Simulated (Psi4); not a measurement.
# r2SCAN/def2-TZVPP (sweep point 4) run of GaF (SMILES [F][Ga])

What is the vertical ionisation energy of GaF at r2SCAN/def2-TZVPP (sweep point 4)? 

The calculation is run with Psi4 1.11.

## Step 1: The system as given

GaF: 2 atoms, total charge 0, spin state singlet. As SMILES, `[F][Ga]`. Geometry: a GFN2-xTB relaxation, a rough one for these elements and not checked as a minimum.

Bond lengths: F1–Ga2 1.799 Å.

## Step 2: The energy at r2SCAN/def2-TZVPP (sweep point 4)

run.py reads:

```python
import psi4

psi4.set_memory(1600000000)
psi4.set_num_threads(1)
psi4.set_output_file('run.log', False)

geom = psi4.geometry("""
0 1
F      0.000000     0.000000     0.000000
Ga     0.000000     0.000000     1.799150
symmetry c1
""")

psi4.set_options(dict(basis='def2-TZVPP', puream=True, scf_type='pk', dft_radial_points=99, dft_spherical_points=590))

result, w = psi4.energy('r2scan', return_wfn=True)
print(f'r2scan energy: {result:.10f} Eh')
```

Launch:

```bash
$ python run.py
```

run.log:

```text
[...]
  Running in c1 symmetry.
[...]
  Nuclear repulsion =   82.061218784942895
[...]
  Multiplicity = 1
[...]
  Nalpha       = 20
  Nbeta        = 20
[...]
    Number of basis functions: 79
[...]
   @RKS iter   1: -2022.94036109325157   -1.69725e+00   4.08384e-02 DIIS/ADIIS
[...]
   @RKS iter  10: -2024.74174100440200   -3.78714e-09   2.14670e-07 DIIS
[...]
    Orbital Energies [Eh]
    ---------------------
    Doubly Occupied:
       1A   -371.991036     2A    -45.737291     3A    -40.460164
       4A    -40.460164     5A    -40.457392     6A    -24.422437
       7A     -5.443406     8A     -3.710106     9A     -3.710106
      10A     -3.701884    11A     -1.067281    12A     -0.756070
      13A     -0.756070    14A     -0.750388    15A     -0.750388
      16A     -0.746354    17A     -0.400220    18A     -0.329205
      19A     -0.329205    20A     -0.258637
[...]
  @RKS Final Energy: -2024.74174100440200
   => Energetics <=
    Nuclear Repulsion Energy =             82.0612187849428949
    One-Electron Energy =               -2987.9949250317959013
    Two-Electron Energy =                 966.6806710503300337
    DFT Exchange-Correlation Energy =     -85.4887058078791711
    Empirical Dispersion Energy =           0.0000000000000000
    VV10 Nonlocal Energy =                  0.0000000000000000
    Total Energy =                      -2024.7417410044020016
[...]
 Multipole Moments:
 ------------------------------------------------------------------------------------
     Multipole            Electronic (a.u.)      Nuclear  (a.u.)        Total (a.u.)
 ------------------------------------------------------------------------------------
 L = 1.  Multiply by 2.5417464519 to convert [e a0] to [Debye]
 Dipole X            :          0.0000000            0.0000000            0.0000000
 Dipole Y            :          0.0000000            0.0000000            0.0000000
 Dipole Z            :          2.0609734           -1.2134090            0.8475644
 Magnitude           :                                                    0.8475644
[...]
```

Standard output:

```text
r2scan energy: -2024.7417410044 Eh
```

It took 7.8 s on 1 thread of Intel Xeon Platinum 8375C at 2.90GHz (Ice Lake), shared host; peak memory 0.85 GiB.

## Step 3: The doublet cation

fga.py reads:

```python
import psi4

psi4.set_memory(1600000000)
psi4.set_num_threads(1)
psi4.core.set_output_file('run.log', False)

mol = psi4.geometry("""
1 2
F      0.000000     0.000000     0.000000
Ga     0.000000     0.000000     1.799150
symmetry c1
""")

psi4.set_options({
    'basis': 'def2-TZVPP',
    'reference': 'uks',
    'puream': True,
    'scf_type': 'pk',
    'dft_radial_points': 99,
    'dft_spherical_points': 590,
    'maxiter': 150,
})

e_tot = psi4.energy('r2scan', molecule=mol)
print(f'total energy {e_tot:.8f} hartree = {e_tot * 27.211386:.5f} eV')
```

Launch:

```bash
$ python fga.py
```

run.log:

```text
[...]
  Running in c1 symmetry.
[...]
  Nuclear repulsion =   82.061218784942895
[...]
  Multiplicity = 2
[...]
  Nalpha       = 20
  Nbeta        = 19
[...]
    Number of basis functions: 79
[...]
   @UKS iter   1: -2022.37078556459846   -1.12768e+00   4.13267e-02 DIIS/ADIIS
[...]
   @UKS iter  10: -2024.35881914318679   -3.70421e-08   7.21663e-07 DIIS
[...]
   @S^2 Observed:                7.555172946E-01
[...]
    Orbital Energies [Eh]
    ---------------------
    Alpha Occupied:
       1A   -372.347672     2A    -46.088700     3A    -40.812066
       4A    -40.812066     5A    -40.809638     6A    -24.738781
       7A     -5.797268     8A     -4.064161     9A     -4.064161
      10A     -4.055772    11A     -1.371221    12A     -1.109184
      13A     -1.109184    14A     -1.103658    15A     -1.103658
      16A     -1.098979    17A     -0.712743    18A     -0.614719
      19A     -0.614718    20A     -0.587202
    Alpha Virtual:
      21A     -0.348712    22A     -0.348711    23A     -0.238326
      24A     -0.026884    25A     -0.014400    26A     -0.014399
[...]
  @UKS Final Energy: -2024.35881914318679
   => Energetics <=
    Nuclear Repulsion Energy =             82.0612187849428949
    One-Electron Energy =               -2974.5627442066925141
    Two-Electron Energy =                 953.3524946529370254
    DFT Exchange-Correlation Energy =     -85.2097883743740567
    Empirical Dispersion Energy =           0.0000000000000000
    VV10 Nonlocal Energy =                  0.0000000000000000
    Total Energy =                      -2024.3588191431867926
[...]
 Multipole Moments:
 ------------------------------------------------------------------------------------
     Multipole            Electronic (a.u.)      Nuclear  (a.u.)        Total (a.u.)
 ------------------------------------------------------------------------------------
 L = 1.  Multiply by 2.5417464519 to convert [e a0] to [Debye]
 Dipole X            :          0.0000000            0.0000000            0.0000000
 Dipole Y            :          0.0000000            0.0000000            0.0000000
 Dipole Z            :          2.6948842           -1.2134090            1.4814752
 Magnitude           :                                                    1.4814752
[...]
```

Standard output:

```text
total energy -2024.35881914 hartree = -55085.60923 eV
```

Wall time 11 s (1 thread of Intel Xeon Platinum 8375C at 2.90GHz (Ice Lake), shared host); peak memory 0.86 GiB.

## Step 4: Results

Level: r2SCAN/def2-TZVPP (sweep point 4).

| quantity | value |
| --- | --- |
| singlet GaF: total energy | -2024.74174 Eh |
| singlet GaF: dipole moment | 2.15 D |
| singlet GaF: HOMO energy | -7.04 eV |
| singlet GaF: LUMO energy | -1.95 eV |
| singlet GaF: HOMO–LUMO gap | 5.08 eV |
| doublet cation: total energy | -2024.35882 Eh |
| doublet cation: HOMO energy (highest over α and β) | -15.98 eV |
| doublet cation: LUMO energy (lowest over α and β) | -13.69 eV |
| doublet cation: ⟨S²⟩ | 0.756 |
| vertical ionisation energy (to the doublet cation) | 10.420 eV |

The vertical ionisation energy comes to 10.42 eV (1005 kJ/mol). The negative HOMO energy of the first species, 7.04 eV, lies 3.38 eV below that difference.
